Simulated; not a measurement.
**GeSe (Germanium monoselenide) at MP2/aug-cc-pVTZ**

What is the electronic atomisation energy of GeSe (Germanium monoselenide) at MP2/aug-cc-pVTZ? 

Program for the calculation: unnamed code.

30 further runs of the same task are left out: 30 set aside as unsound or not needed.

### 1 Starting point

GeSe: 2 atoms, total charge 0, spin state singlet. As SMILES, `[Ge-]#[Se+]`. The bond length is the measured one.

Bond lengths: Ge1–Se2 2.135 Å.

### 2 A single-point energy at MP2/aug-cc-pVTZ

Input file input.yaml:

```yaml
crystal:
  periodic: [false, false, false]
  atoms:
    - {symbol: Ge, position_ang: [0.000000, 0.000000, 0.000000]}
    - {symbol: Se, position_ang: [0.000000, 0.000000, 2.134629]}
basis:
  gaussian: {orbitals: aug-cc-pVTZ}
correlation: {method: mp2, frozen_orbitals: {Ge: 9, Se: 9}}
accuracy: high
```

Launch:

```bash
$ dft run input.yaml --threads 1 --pin off --max-ram 3480MiB --events-out events.jsonl --progress --plain --runs-dir runs
```

The program printed:

```text
Warning: RAYON_NUM_THREADS=1 ignored (pool sized by the plan → 1); use --threads N
Functional definition: HF
  name "HF"
  exchange = exact_x
  correlation = 0
1490 factors; integrals over basis functions are off by at most 4.0e-9 eV
mean field evaluation 1: about -121778.7657 eV, gradient 1.6e1 eV
mean field evaluation 2: about -121778.8913 eV, gradient 1.7e1 eV
mean field evaluation 4: about -121780.0721 eV, gradient 1.6e0 eV
mean field evaluation 8: about -121780.0909 eV, gradient 1.6e-1 eV
mean field evaluation 16: about -121780.0911 eV, gradient 2.5e-7 eV
mean field -121780.09110263 eV, -4475.3358025110 hartree, gradient 2.2e-8 eV, S^2 0.000000; 0 other end points of the search recorded, 0 dependent functions left out
18 core orbitals not correlated: weight in the atoms' cores, before any rotation towards them, 1.000 or more for the frozen orbitals, at most 0.000 for the correlated occupied ones
reference -121780.09110263 eV, -4475.3358025110 hartree; 15, 15 occupied and 85, 85 virtual orbitals, 1490 factors
second order -10.40959998 eV of doubles, -0.00000000 eV of singles
Total energy: -121790.50070261 eV, -4475.7183482545 hartree
```

Wall time 6.3 s (1 thread of Arm Neoverse V2, shared host); peak memory 0.3 GiB.

### 3 The Ge atom at the same level

Input file input.yaml:

```yaml
basis:
  gaussian:
    orbitals: aug-cc-pVTZ
crystal:
  periodic: [false, false, false]
  atoms:
    - symbol: Ge
      position_ang: [0.000000, 0.000000, 0.000000]
magnetization:
  spin_polarized: true
  initial_magnetization: 2
correlation:
  method: mp2
  frozen_orbitals: {Ge: 9}
accuracy: high
```

Launch:

```bash
$ dft run input.yaml --threads 1 --pin off --max-ram 3480MiB --events-out events.jsonl --progress --plain --runs-dir runs
```

The program printed:

```text
Warning: RAYON_NUM_THREADS=1 ignored (pool sized by the plan → 1); use --threads N
[... 4 set-up lines as earlier in the session ...]
600 factors; integrals over basis functions are off by at most 4.3e-9 eV
mean field evaluation 1: about -56473.2176 eV, gradient 3.9e0 eV
mean field evaluation 2: about -56473.2247 eV, gradient 4.0e0 eV
mean field evaluation 4: about -56473.4538 eV, gradient 2.2e-1 eV
mean field evaluation 8: about -56473.4545 eV, gradient 1.4e-7 eV
mean field evaluation 16: about -56473.4484 eV, gradient 5.6e-1 eV
mean field evaluation 32: about -56473.4545 eV, gradient 9.0e-5 eV
mean field -56473.45452979 eV, -2075.3611748873 hartree, gradient 5.4e-8 eV, S^2 2.011261; 3 other end points of the search recorded, 0 dependent functions left out
9 core orbitals not correlated: weight in the atoms' cores, before any rotation towards them, 1.000 or more for the frozen orbitals, at most 0.000 for the correlated occupied ones
reference -56473.45452979 eV, -2075.3611748873 hartree; 8, 6 occupied and 42, 44 virtual orbitals, 600 factors
second order -3.34039000 eV of doubles, -0.00000000 eV of singles
Total energy: -56476.79491979 eV, -2075.4839319556 hartree
```

Run time: 1.2 s. Hardware: 1 thread of Arm Neoverse V2, shared host; peak memory 0.1 GiB.

### 4 The Se atom

Input file molecule.yaml:

```yaml
basis:
  gaussian:
    orbitals: aug-cc-pVTZ
crystal:
  periodic: [false, false, false]
  atoms:
    - {symbol: Se, position_ang: [0.000000, 0.000000, 0.000000]}
magnetization:
  spin_polarized: true
  initial_magnetization: 2
correlation:
  method: mp2
  frozen_orbitals: {Se: 9}
accuracy: high
```

Launch:

```bash
$ dft run molecule.yaml --threads 1 --pin off --max-ram 3480MiB --events-out events.jsonl --progress --plain --runs-dir runs
```

The program printed:

```text
Warning: RAYON_NUM_THREADS=1 ignored (pool sized by the plan → 1); use --threads N
[... 4 set-up lines as earlier in the session ...]
590 factors; integrals over basis functions are off by at most 3.5e-9 eV
mean field evaluation 1: about -65303.5919 eV, gradient 4.9e0 eV
mean field evaluation 2: about -65303.5954 eV, gradient 4.9e0 eV
mean field evaluation 4: about -65303.8547 eV, gradient 6.1e-1 eV
mean field evaluation 8: about -65303.8591 eV, gradient 2.0e-3 eV
mean field evaluation 16: about -65303.8521 eV, gradient 9.2e-1 eV
mean field evaluation 32: about -65303.8591 eV, gradient 1.0e-8 eV
mean field -65303.85914936 eV, -2399.8725591933 hartree, gradient 1.3e-8 eV, S^2 2.011524; 4 other end points of the search recorded, 0 dependent functions left out
9 core orbitals not correlated: weight in the atoms' cores, before any rotation towards them, 1.000 or more for the frozen orbitals, at most 0.000 for the correlated occupied ones
reference -65303.85914936 eV, -2399.8725591933 hartree; 9, 7 occupied and 41, 43 virtual orbitals, 590 factors
second order -4.51892273 eV of doubles, -0.00000000 eV of singles
Total energy: -65308.37807208 eV, -2400.0386265405 hartree
```

Run time: 1.4 s. Hardware: 1 thread of Arm Neoverse V2, shared host; peak memory 0.1 GiB.

### 5 Results

Level: MP2/aug-cc-pVTZ, 18 core orbitals frozen.

```
                                              quantity           value
                                molecule: total energy  -4475.71835 Eh
molecule: correlation energy (18 core orbitals frozen)      -382.5 mEh
                                 Ge atom: total energy  -2075.48393 Eh
  Ge atom: correlation energy (9 core orbitals frozen)      -122.8 mEh
            Ge atom: ⟨S²⟩ of the reference determinant           2.011
                                 Se atom: total energy  -2400.03863 Eh
  Se atom: correlation energy (9 core orbitals frozen)      -166.1 mEh
            Se atom: ⟨S²⟩ of the reference determinant           2.012
                         electronic atomisation energy        5.328 eV
```

In words: Taking the molecule apart into free atoms costs 5.33 eV (123 kcal/mol), before zero-point energy and without spin-orbit coupling.
